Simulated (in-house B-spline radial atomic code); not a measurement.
# Tm⁴⁸⁺: excited configurations in jj coupling

How much energy does it take to promote electrons of Tm⁴⁸⁺ to other shells? Each configuration is solved by itself and compared with the reference.

Program: in-house B-spline radial atomic code version 1. Level of theory: Dirac-Hartree-Fock, average of configuration, Fermi nucleus, basis-set limit. These are calculated values, not measurements, unless marked.

### 1 What is computed

```
element       : thulium (Z = 69)
charge        : +48
electrons     : 21
configuration : 1s2 2s2 2p6 3s2 3p6 3d-3
Hamiltonian   : Dirac-Coulomb
nucleus       : Fermi, rms radius 5.226 fm
```

In configurations, a minus sign after the shell means j = l − 1/2 and a plus sign j = l + 1/2; the count of electrons follows.

Settings, as recorded:

```ini
Z = 69
electrons = 21.0
configuration = 1s2 2s2 2p6 3s2 3p6 3d-3
hamiltonian = dirac
method = hf
spin_polarised = False
nucleus = fermi
rms_radius = 5.2256
mass_number = 169
atomic_mass = 168.934218956
speed_of_light = 137.035999084
```

The reference is known from an earlier run: -11548.772037 hartree in all. Up to eight levels, counted from the top:

```csv
orbital,occupation,energy (eV),<r> (bohr)
1s1/2,2,-62753.5,0.02001
2s1/2,2,-13126.4,0.08361
2p1/2,2,-12656.5,0.06965
2p3/2,4,-11645.3,0.07670
3s1/2,2,-4911.61,0.2083
3p1/2,2,-4725.66,0.1972
3p3/2,4,-4461.69,0.2088
3d3/2,3,-4207.49,0.1804
```

### 2 Run with 1s2 2s2 2p6 3s2 3p6 3d-1 3d+1 7p+1

The settings differ from step 1 so:

```diff
@@ -2,3 +2,3 @@
 electrons = 21.0
-configuration = 1s2 2s2 2p6 3s2 3p6 3d-3
+configuration = 1s2 2s2 2p6 3s2 3p6 3d-1 3d+1 7p+1
 hamiltonian = dirac
```

The program writes no log. Results of the run, from its result record (rounded, main fields):

```text
status: converged
iterations: 7
energy [hartree]: {"total": -11418.5846232, "kinetic": 12836.1479029, "nuclear": -25672.0883303, "coulomb": 1583.69158745, "exact_exchange": -166.335783282}
breit [hartree]: {"gaunt": 13.47182, "retardation": -1.334566, "frequency_dependence": -0.2297394}
qed [hartree]: {"self_energy": 10.70511, "uehling": -1.866066, "wichmann_kroll": 0.06651704}
recoil [hartree]: 0.02613087
total_with_corrections [hartree]: -11397.7454159
orbitals [hartree, bohr; first row names the columns]:
  - ["name", "occ", "eps", "<r>"]
  - ["1s1/2", 2.0, -2311.3178, 0.020007]
  - ["2s1/2", 2.0, -487.28751, 0.08353]
  - ["2p1/2", 2.0, -469.77631, 0.069513]
  - ["2p3/2", 4.0, -433.07989, 0.076637]
  - ["3s1/2", 2.0, -183.86839, 0.20721]
  - ["3p1/2", 2.0, -176.63518, 0.1962]
  - ["3p3/2", 4.0, -167.51376, 0.20741]
  - ["3d3/2", 1.0, -158.35937, 0.17896]
  - ["3d5/2", 1.0, -156.26292, 0.18246]
  - ["7p3/2", 1.0, -26.461584, 1.3694]
sum_r [bohr^k]: {"-1": 372.078, "1": 4.019925, "2": 2.61709}
energy_minus_base [hartree]: 130.187414
energy_minus_base_with_corrections [hartree]: 130.016781
```

Run time: 0.71 s. Hardware: 1 thread, shared host.

energy_minus_base is the energy less that of the reference run.

### 3 Run with 1s2 2s2 2p6 3s2 3p6 3d-1 3d+1 5p+1

The settings differ from step 2 so:

```diff
@@ -2,3 +2,3 @@
 electrons = 21.0
-configuration = 1s2 2s2 2p6 3s2 3p6 3d-1 3d+1 7p+1
+configuration = 1s2 2s2 2p6 3s2 3p6 3d-1 3d+1 5p+1
 hamiltonian = dirac
```

Result record:

```text
status: converged
iterations: 7
energy [hartree]: {"total": -11445.7175964, "kinetic": 12864.019966, "nuclear": -25745.1828571, "coulomb": 1601.99904082, "exact_exchange": -166.553746082}
breit [hartree]: {"gaunt": 13.4968, "retardation": -1.339802, "frequency_dependence": -0.2309814}
qed [hartree]: {"self_energy": 10.70676, "uehling": -1.865971, "wichmann_kroll": 0.06651425}
recoil [hartree]: 0.02617483
total_with_corrections [hartree]: -11424.8581007
orbitals [hartree, bohr; first row names the columns]:
  - ["name", "occ", "eps", "<r>"]
  - ["1s1/2", 2.0, -2310.2766, 0.020008]
  - ["2s1/2", 2.0, -486.3386, 0.083538]
  - ["2p1/2", 2.0, -468.80497, 0.069522]
  - ["2p3/2", 4.0, -432.1289, 0.076645]
  - ["3s1/2", 2.0, -183.03653, 0.20729]
  - ["3p1/2", 2.0, -175.78993, 0.19628]
  - ["3p3/2", 4.0, -166.68934, 0.20749]
  - ["3d3/2", 1.0, -157.50049, 0.17906]
  - ["3d5/2", 1.0, -155.41022, 0.18255]
  - ["5p3/2", 1.0, -53.595297, 0.66727]
sum_r [bohr^k]: {"-1": 373.1373, "1": 3.318688, "2": 1.020982}
energy_minus_base [hartree]: 103.054441
energy_minus_base_with_corrections [hartree]: 102.904096
```

Wall time 0.71 s (1 thread, shared host).

Radial density 4πr²n(r) and outer radial functions P(r) = rR(r):

```csv
r (bohr),4πr²n,3d5/2,5p3/2
0.00162,12.14,0.0001,0.0053
0.00238,21.26,0.0002,0.0108
0.00349,35.35,0.0007,0.0219
0.00511,54.66,0.0021,0.0432
0.00750,76.53,0.0063,0.0833
0.0110,92.91,0.0181,0.1541
0.0161,94.73,0.0500,0.2672
0.0236,85.85,0.1316,0.4213
0.0347,90.69,0.3244,0.5665
0.0508,113.9,0.7138,0.5581
0.0745,103.3,1.3617,0.1977
0.109,59.89,2.1060,-0.4790
0.160,60.87,2.4329,-0.7705
0.235,46.25,1.8365,0.1789
0.345,9.412,0.7500,1.0420
0.505,0.4122,0.1266,-0.4512
0.741,2.332,0.0056,-1.5269
1.09,0.2151,0.0000,-0.4636
1.59,0.0004539,0.0000,-0.0213
2.34,4.354e-09,0.0000,-0.0001
```

On the record's full grid the radial density has clear maxima near r = 0.013, 0.062, 0.19, 0.74 bohr.

X-ray form factor of the spherical density:

```csv
sinθ/λ (1/Å),f (electrons)
0,21.000
0.1,20.925
0.2,20.708
0.3,20.368
0.4,19.933
0.6,18.894
0.8,17.776
1,16.650
1.4,14.303
1.8,11.894
2.5,8.591
4,5.521
6,3.625
```

### 4 1s2 2s2 2p6 3s2 3p-2 3p+3 3d-2 3d+1 6g-1

The settings differ from step 3 so:

```diff
@@ -2,3 +2,3 @@
 electrons = 21.0
-configuration = 1s2 2s2 2p6 3s2 3p6 3d-1 3d+1 5p+1
+configuration = 1s2 2s2 2p6 3s2 3p-2 3p+3 3d-2 3d+1 6g-1
 hamiltonian = dirac
```

Result record:

```text
status: converged
iterations: 7
energy [hartree]: {"total": -11416.1362482, "kinetic": 12832.4410918, "nuclear": -25681.1062894, "coulomb": 1595.83882582, "exact_exchange": -163.30987648}
breit [hartree]: {"gaunt": 13.39161, "retardation": -1.315192, "frequency_dependence": -0.2174408}
qed [hartree]: {"self_energy": 10.68186, "uehling": -1.865997, "wichmann_kroll": 0.06650945}
recoil [hartree]: 0.02603484
total_with_corrections [hartree]: -11395.3688704
orbitals [hartree, bohr; first row names the columns]:
  - ["name", "occ", "eps", "<r>"]
  - ["1s1/2", 2.0, -2310.9673, 0.020005]
  - ["2s1/2", 2.0, -486.35976, 0.083526]
  - ["2p1/2", 2.0, -469.10318, 0.069528]
  - ["2p3/2", 4.0, -432.04723, 0.07671]
  - ["3s1/2", 2.0, -182.90697, 0.20745]
  - ["3p1/2", 2.0, -176.14225, 0.19629]
  - ["3p3/2", 3.0, -166.83516, 0.20757]
  - ["3d3/2", 2.0, -157.55841, 0.17926]
  - ["3d5/2", 1.0, -155.27355, 0.18273]
  - ["6g7/2", 1.0, -33.563651, 0.88845]
sum_r [bohr^k]: {"-1": 372.2087, "1": 3.512844, "2": 1.397956}
energy_minus_base [hartree]: 132.635789
energy_minus_base_with_corrections [hartree]: 132.393327
```

Wall time 0.83 s (1 thread, shared host).

### 5 Run with 1s2 2s2 2p6 3s2 3p-2 3p+3 3d-3 6f-1

The settings differ from step 4 so:

```diff
@@ -2,3 +2,3 @@
 electrons = 21.0
-configuration = 1s2 2s2 2p6 3s2 3p-2 3p+3 3d-2 3d+1 6g-1
+configuration = 1s2 2s2 2p6 3s2 3p-2 3p+3 3d-3 6f-1
 hamiltonian = dirac
```

Result record:

```text
status: converged
iterations: 7
energy [hartree]: {"total": -11419.0798753, "kinetic": 12839.6269955, "nuclear": -25692.4457816, "coulomb": 1600.79373229, "exact_exchange": -167.054821398}
breit [hartree]: {"gaunt": 13.46995, "retardation": -1.31648, "frequency_dependence": -0.2162151}
qed [hartree]: {"self_energy": 10.67608, "uehling": -1.865912, "wichmann_kroll": 0.06650649}
recoil [hartree]: 0.02601261
total_with_corrections [hartree]: -11398.2399325
orbitals [hartree, bohr; first row names the columns]:
  - ["name", "occ", "eps", "<r>"]
  - ["1s1/2", 2.0, -2310.7989, 0.020005]
  - ["2s1/2", 2.0, -486.23135, 0.083533]
  - ["2p1/2", 2.0, -469.17062, 0.069573]
  - ["2p3/2", 4.0, -431.79361, 0.076696]
  - ["3s1/2", 2.0, -182.90251, 0.20751]
  - ["3p1/2", 2.0, -176.43329, 0.19624]
  - ["3p3/2", 3.0, -166.69389, 0.20772]
  - ["3d3/2", 3.0, -157.59848, 0.17933]
  - ["6f5/2", 1.0, -34.216067, 0.95007]
sum_r [bohr^k]: {"-1": 372.373, "1": 3.571714, "2": 1.531657}
energy_minus_base [hartree]: 129.692162
energy_minus_base_with_corrections [hartree]: 129.522265
```

It took 0.64 s on 1 thread, shared host.

### 6 Configuration 1s2 2s2 2p6 3s2 3p-1 3p+4 3d+3 7p-1

The settings differ from step 5 so:

```diff
@@ -2,3 +2,3 @@
 electrons = 21.0
-configuration = 1s2 2s2 2p6 3s2 3p-2 3p+3 3d-3 6f-1
+configuration = 1s2 2s2 2p6 3s2 3p-1 3p+4 3d+3 7p-1
 hamiltonian = dirac
```

Result record:

```text
status: converged
iterations: 10
energy [hartree]: {"total": -11396.8535252, "kinetic": 12785.3792835, "nuclear": -25600.1181128, "coulomb": 1582.41467812, "exact_exchange": -164.529374058}
breit [hartree]: {"gaunt": 13.22488, "retardation": -1.31792, "frequency_dependence": -0.232708}
qed [hartree]: {"self_energy": 10.70323, "uehling": -1.864298, "wichmann_kroll": 0.06644134}
recoil [hartree]: 0.02607527
total_with_corrections [hartree]: -11376.2478233
orbitals [hartree, bohr; first row names the columns]:
  - ["name", "occ", "eps", "<r>"]
  - ["1s1/2", 2.0, -2312.0261, 0.020004]
  - ["2s1/2", 2.0, -487.16559, 0.083503]
  - ["2p1/2", 2.0, -469.26644, 0.069525]
  - ["2p3/2", 4.0, -433.22451, 0.07665]
  - ["3s1/2", 2.0, -183.49076, 0.20736]
  - ["3p1/2", 1.0, -176.08019, 0.19753]
  - ["3p3/2", 4.0, -167.61376, 0.20738]
  - ["3d5/2", 3.0, -156.1185, 0.18259]
  - ["7p1/2", 1.0, -27.281624, 1.3408]
sum_r [bohr^k]: {"-1": 371.0349, "1": 3.983037, "2": 2.530221}
energy_minus_base [hartree]: 151.918512
energy_minus_base_with_corrections [hartree]: 151.514374
```

Run time: 0.74 s. Hardware: 1 thread, shared host.

### 7 Run with 1s2 2s2 2p6 3s2 3p6 3d+3

The settings differ from step 6 so:

```diff
@@ -2,3 +2,3 @@
 electrons = 21.0
-configuration = 1s2 2s2 2p6 3s2 3p-1 3p+4 3d+3 7p-1
+configuration = 1s2 2s2 2p6 3s2 3p6 3d+3
 hamiltonian = dirac
```

Result record:

```text
status: converged
iterations: 7
energy [hartree]: {"total": -11542.6754863, "kinetic": 12954.6937043, "nuclear": -25994.478052, "coulomb": 1669.20964695, "exact_exchange": -172.100785558}
breit [hartree]: {"gaunt": 13.51133, "retardation": -1.351973, "frequency_dependence": -0.2304964}
qed [hartree]: {"self_energy": 10.70611, "uehling": -1.865151, "wichmann_kroll": 0.06648404}
recoil [hartree]: 0.02615651
total_with_corrections [hartree]: -11521.8130337
orbitals [hartree, bohr; first row names the columns]:
  - ["name", "occ", "eps", "<r>"]
  - ["1s1/2", 2.0, -2306.5743, 0.020007]
  - ["2s1/2", 2.0, -482.69879, 0.083591]
  - ["2p1/2", 2.0, -464.84859, 0.069517]
  - ["2p3/2", 4.0, -428.63834, 0.076745]
  - ["3s1/2", 2.0, -180.59797, 0.20821]
  - ["3p1/2", 2.0, -172.87823, 0.19744]
  - ["3p3/2", 4.0, -164.46878, 0.20851]
  - ["3d5/2", 3.0, -152.6475, 0.18382]
sum_r [bohr^k]: {"-1": 376.7503, "1": 2.85, "2": 0.5657309}
energy_minus_base [hartree]: 6.09655119
energy_minus_base_with_corrections [hartree]: 5.94916344
```

Wall time 0.42 s (1 thread, shared host).

### 8 Run with 1s2 2s2 2p6 3s2 3p6 3d-2 3d+1

The settings differ from step 7 so:

```diff
@@ -2,3 +2,3 @@
 electrons = 21.0
-configuration = 1s2 2s2 2p6 3s2 3p6 3d+3
+configuration = 1s2 2s2 2p6 3s2 3p6 3d-2 3d+1
 hamiltonian = dirac
```

Result record:

```text
status: converged
iterations: 7
energy [hartree]: {"total": -11546.6488264, "kinetic": 12966.8099667, "nuclear": -26013.6193795, "coulomb": 1670.9552898, "exact_exchange": -170.79470345}
breit [hartree]: {"gaunt": 13.60114, "retardation": -1.352436, "frequency_dependence": -0.2281026}
qed [hartree]: {"self_energy": 10.69519, "uehling": -1.865051, "wichmann_kroll": 0.06648054}
recoil [hartree]: 0.02614644
total_with_corrections [hartree]: -11525.7054532
orbitals [hartree, bohr; first row names the columns]:
  - ["name", "occ", "eps", "<r>"]
  - ["1s1/2", 2.0, -2306.2922, 0.020007]
  - ["2s1/2", 2.0, -482.49272, 0.083602]
  - ["2p1/2", 2.0, -465.0303, 0.069603]
  - ["2p3/2", 4.0, -428.18563, 0.076714]
  - ["3s1/2", 2.0, -180.53213, 0.20826]
  - ["3p1/2", 2.0, -173.40357, 0.19725]
  - ["3p3/2", 4.0, -164.13293, 0.20873]
  - ["3d3/2", 2.0, -154.60873, 0.18037]
  - ["3d5/2", 1.0, -152.49461, 0.18394]
sum_r [bohr^k]: {"-1": 377.0277, "1": 2.843894, "2": 0.5634105}
energy_minus_base [hartree]: 2.12321113
energy_minus_base_with_corrections [hartree]: 2.05674397
```

It took 0.53 s on 1 thread, shared host.

### 9 The excitation energies

| net move | configuration | energy above the reference (eV) | with Breit, QED, recoil (eV) | largest <r> (bohr) |
| --- | --- | --- | --- | --- |
| 3d3/2 → 3d5/2 | 1s2 2s2 2p6 3s2 3p6 3d-2 3d+1 | 57.776 | 55.967 | 0.209 |
| 3×3d3/2 → 3×3d5/2 | 1s2 2s2 2p6 3s2 3p6 3d+3 | 165.90 | 161.88 | 0.209 |
| 2×3d3/2 → 3d5/2, 5p3/2 | 1s2 2s2 2p6 3s2 3p6 3d-1 3d+1 5p+1 | 2804.25 | 2800.16 | 0.667 |
| 3p3/2 → 6f5/2 | 1s2 2s2 2p6 3s2 3p-2 3p+3 3d-3 6f-1 | 3529.10 | 3524.48 | 0.950 |
| 2×3d3/2 → 3d5/2, 7p3/2 | 1s2 2s2 2p6 3s2 3p6 3d-1 3d+1 7p+1 | 3542.58 | 3537.94 | 1.37 |
| 3d3/2, 3p3/2 → 3d5/2, 6g7/2 | 1s2 2s2 2p6 3s2 3p-2 3p+3 3d-2 3d+1 6g-1 | 3609.20 | 3602.61 | 0.888 |
| 3×3d3/2, 3p1/2 → 3×3d5/2, 7p1/2 | 1s2 2s2 2p6 3s2 3p-1 3p+4 3d+3 7p-1 | 4133.91 | 4122.92 | 1.34 |

**Reading.** At the bottom stands 3d3/2 → 3d5/2 (57.776 eV), at the top 3×3d3/2, 3p1/2 → 3×3d5/2, 7p1/2 (4133.91 eV). Two partly filled shells share a symmetry and can mix in the average, which may lower the energy, for: 3×3d3/2, 3p1/2 → 3×3d5/2, 7p1/2. These are averages over configurations, without correlation, not spectroscopic levels.
